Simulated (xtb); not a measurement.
**GFN2-xTB run of C4H10O (1-butanol)**

What is the electronic atomisation energy of C4H10O (1-butanol) at GFN2-xTB? 

The calculation is run with xtb 6.7.1 later snapshot.

10 further runs of the same task are left out: 10 set aside as unsound or not needed.

## (1) The system as given

C4H10O has 15 atoms, charge 0, and is taken as a singlet. SMILES: `CCCCO`. The coordinates come from a GFN2-xTB relaxation. This is one conformer, not always the lowest.

Bond lengths: C1–C2 1.524 Å, C2–C3 1.526 Å, C3–C4 1.529 Å, C4–O5 1.408 Å, C1–H6 1.088 Å, C1–H7 1.087 Å, C1–H8 1.088 Å, C2–H9 1.092 Å, C2–H10 1.092 Å, C3–H11 1.095 Å, C3–H12 1.092 Å, C4–H13 1.092 Å, C4–H14 1.101 Å, O5–H15 0.964 Å. Some angles: C1–C2–C3 111.8°, C2–C3–C4 111.8°, C3–C4–O5 112.9°, C1–C2–H9 109.4°, C1–C2–H10 109.5°, C3–C2–H9 109.2°, C3–C2–H10 109.2°, C2–C1–H6 110.6°, C2–C1–H7 110.5°, C2–C1–H8 110.5°.

## (2) Energy and forces at GFN2-xTB

File .CHRG:

```
0
```

File .UHF:

```
0
```

File in.coord:

```
$coord angs
    -2.1374200     0.1952700     0.1203100  C
    -0.8053200    -0.0448300    -0.5796400  C
     0.3737200     0.1124000     0.3770800  C
     1.7108100    -0.1281500    -0.3237800  C
     2.8172100     0.0520200     0.5290300  O
    -2.2749700    -0.5123700     0.9348800  H
    -2.9620300     0.0788500    -0.5785800  H
    -2.1764100     1.2015700     0.5312200  H
    -0.7936000    -1.0518500    -1.0030500  H
    -0.6944900     0.6618200    -1.4046000  H
     0.2692900    -0.5977600     1.2033600  H
     0.3747400     1.1187200     0.8008300  H
     1.8488800     0.5942300    -1.1315000  H
     1.7235200    -1.1390200    -0.7590400  H
     2.7260600    -0.5409000     1.2834900  H
$end
```

The run is started by

```console
$ xtb in.coord --gfn2 --grad > run.log 2> xtb.err
```

What it wrote:

```text
* xtb version 6.7.1
[...]
          :  # basis functions                  30          :
[...]
          :  # electrons                        32          :
[...]
          :  Hamiltonian                  GFN2-xTB          :
[...]
          :  net charge                          0          :
          :  unpaired electrons                  0          :
[...]
   *** convergence criteria satisfied after 9 iterations ***
[...]
         ::                     SUMMARY                     ::
         :::::::::::::::::::::::::::::::::::::::::::::::::::::
         :: total energy             -17.722812185537 Eh    ::
         :: gradient norm              0.000634491594 Eh/a0 ::
         :: HOMO-LUMO gap             12.273715098780 eV    ::
         ::.................................................::
         :: SCC energy               -17.937227838150 Eh    ::
         :: -> isotropic ES            0.026471903973 Eh    ::
         :: -> anisotropic ES          0.004066590226 Eh    ::
         :: -> anisotropic XC          0.005956375981 Eh    ::
         :: -> dispersion             -0.006898576556 Eh    ::
         :: repulsion energy           0.214415652613 Eh    ::
         :: add. restraining           0.000000000000 Eh    ::
         :: total charge              -0.000000000000 e     ::
         :::::::::::::::::::::::::::::::::::::::::::::::::::::
[...]
        16        2.0000           -0.4082537             -11.1091 (HOMO)
        17                          0.0427970               1.1646 (LUMO)
[...]
     #   Z          covCN         q      C6AA      α(0)
     1   6          3.752    -0.103    22.534     6.769
     2   6          3.801    -0.056    21.572     6.613
     3   6          3.801    -0.072    21.880     6.660
     4   6          3.675     0.080    19.471     6.323
     5   8          1.655    -0.442    21.679     6.285
     6   1          0.925     0.035     2.510     2.477
     7   1          0.925     0.036     2.497     2.471
     8   1          0.925     0.037     2.488     2.466
     9   1          0.924     0.030     2.585     2.514
    10   1          0.924     0.033     2.551     2.497
    11   1          0.924     0.030     2.581     2.513
    12   1          0.924     0.044     2.390     2.418
    13   1          0.924     0.047     2.362     2.403
    14   1          0.923     0.015     2.815     2.624
[...]
          | TOTAL ENERGY              -17.722812185537 Eh   |
          | GRADIENT NORM               0.000634491594 Eh/α |
          | HOMO-LUMO GAP              12.273715098780 eV   |
           -------------------------------------------------
[...]
```

Standard error:

```text
normal termination of xtb
```

Wall time 0.02 s (1 thread of Arm Neoverse V2, shared host).

## (3) The C atom: the energy at GFN2-xTB

File mol.coord:

```
$coord
      0.000000000000      0.000000000000      0.000000000000  c
$end
```

The run is started by

```console
$ xtb mol.coord --gfn2 --scc --uhf 2 > out.txt 2> xtb.err
```

What it wrote:

```text
* xtb version 6.7.1
[...]
          :  # basis functions                   4          :
[...]
          :  # electrons                         4          :
[...]
          :  Hamiltonian                  GFN2-xTB          :
[...]
          :  net charge                          0          :
          :  unpaired electrons                  2          :
[...]
   *** convergence criteria satisfied after 45 iterations ***
[...]
         ::                     SUMMARY                     ::
         :::::::::::::::::::::::::::::::::::::::::::::::::::::
         :: total energy              -1.793296371365 Eh    ::
         :: gradient norm              0.000000000000 Eh/a0 ::
         :: HOMO-LUMO gap              0.000000000000 eV    ::
         ::.................................................::
         :: SCC energy                -1.793296371365 Eh    ::
         :: -> isotropic ES           -0.025000000000 Eh    ::
         :: -> anisotropic ES          0.000000000000 Eh    ::
         :: -> anisotropic XC          0.000000000000 Eh    ::
         :: -> dispersion              0.000000000000 Eh    ::
         :: repulsion energy           0.000000000000 Eh    ::
         :: add. restraining           0.000000000000 Eh    ::
         :: total charge               0.000000000000 e     ::
         :::::::::::::::::::::::::::::::::::::::::::::::::::::
[...]
         3        0.6667           -0.4732266             -12.8772 (HOMO)
         4        0.6667           -0.4732266             -12.8772 (LUMO)
[...]
     #   Z          covCN         q      C6AA      α(0)
     1   6          0.000     0.000    49.264    12.336
 Mol. C6AA /au·bohr⁶  :         49.263764
 Mol. C8AA /au·bohr⁸  :       1424.793668
 Mol. α(0) /au        :         12.336204
[...]
molecular dipole:
                 x           y           z       tot (Debye)
 q only:        0.000       0.000       0.000
   full:        0.000       0.000       0.000       0.000
molecular quadrupole (traceless):
[...]
          | TOTAL ENERGY               -1.793296371365 Eh   |
          | GRADIENT NORM               0.000000000000 Eh/α |
          | HOMO-LUMO GAP               0.000000000000 eV   |
           -------------------------------------------------
[...]
```

Standard error:

```text
normal termination of xtb
```

It took 0.018 s on 1 thread of Arm Neoverse V2, shared host.

## (4) The H atom: the energy at GFN2-xTB

.CHRG is that of step 2.

File .UHF:

```
1
```

File geom.xyz:

```xyz
1
start
H      0.00000     0.00000     0.00000
```

Run the same way, it converges to -0.39348 Eh (log not shown).

## (5) The O atom: a single-point energy at GFN2-xTB

File in.coord:

```
$coord angs
     0.0000000     0.0000000     0.0000000  O
$end
```

Run the same way, it converges to -3.76761 Eh (log not shown).

## (6) Summary of results

At GFN2-xTB:

```
                                quantity          value
                  molecule: total energy   -17.72281 Eh
                 molecule: dipole moment         2.04 D
                   molecule: HOMO energy      -11.11 eV
                   molecule: LUMO energy        1.16 eV
                 molecule: HOMO–LUMO gap       12.27 eV
             molecule: dispersion energy  -18.11 kJ/mol
      molecule: largest force on an atom     0.016 eV/Å
molecule: mean polarisability (D4 model)     56.4 bohr³
                    C atom: total energy    -1.79330 Eh
                   C atom: dipole moment         0.00 D
     C atom: HOMO energy (partly filled)      -12.88 eV
                     C atom: LUMO energy      -12.88 eV
  C atom: mean polarisability (D4 model)     12.3 bohr³
                    H atom: total energy    -0.39348 Eh
                   H atom: dipole moment         0.00 D
     H atom: HOMO energy (partly filled)      -10.71 eV
  H atom: mean polarisability (D4 model)      5.0 bohr³
                    O atom: total energy    -3.76761 Eh
                   O atom: dipole moment         0.00 D
     O atom: HOMO energy (partly filled)      -15.50 eV
  O atom: mean polarisability (D4 model)      5.2 bohr³
           electronic atomisation energy      77.476 eV
```

What this shows: The method runs without spin polarisation, so open shells lack the exchange term that lowers high spin: such energies come out too high. Taking the molecule apart into free atoms costs 77.48 eV (1787 kcal/mol), before zero-point energy and without spin-orbit coupling. Tight-binding and semi-empirical models aren't fitted to free atoms, so this value can be far from the true one. Mulliken charges (molecule) run from -0.44 on O5 to +0.29 on H15.
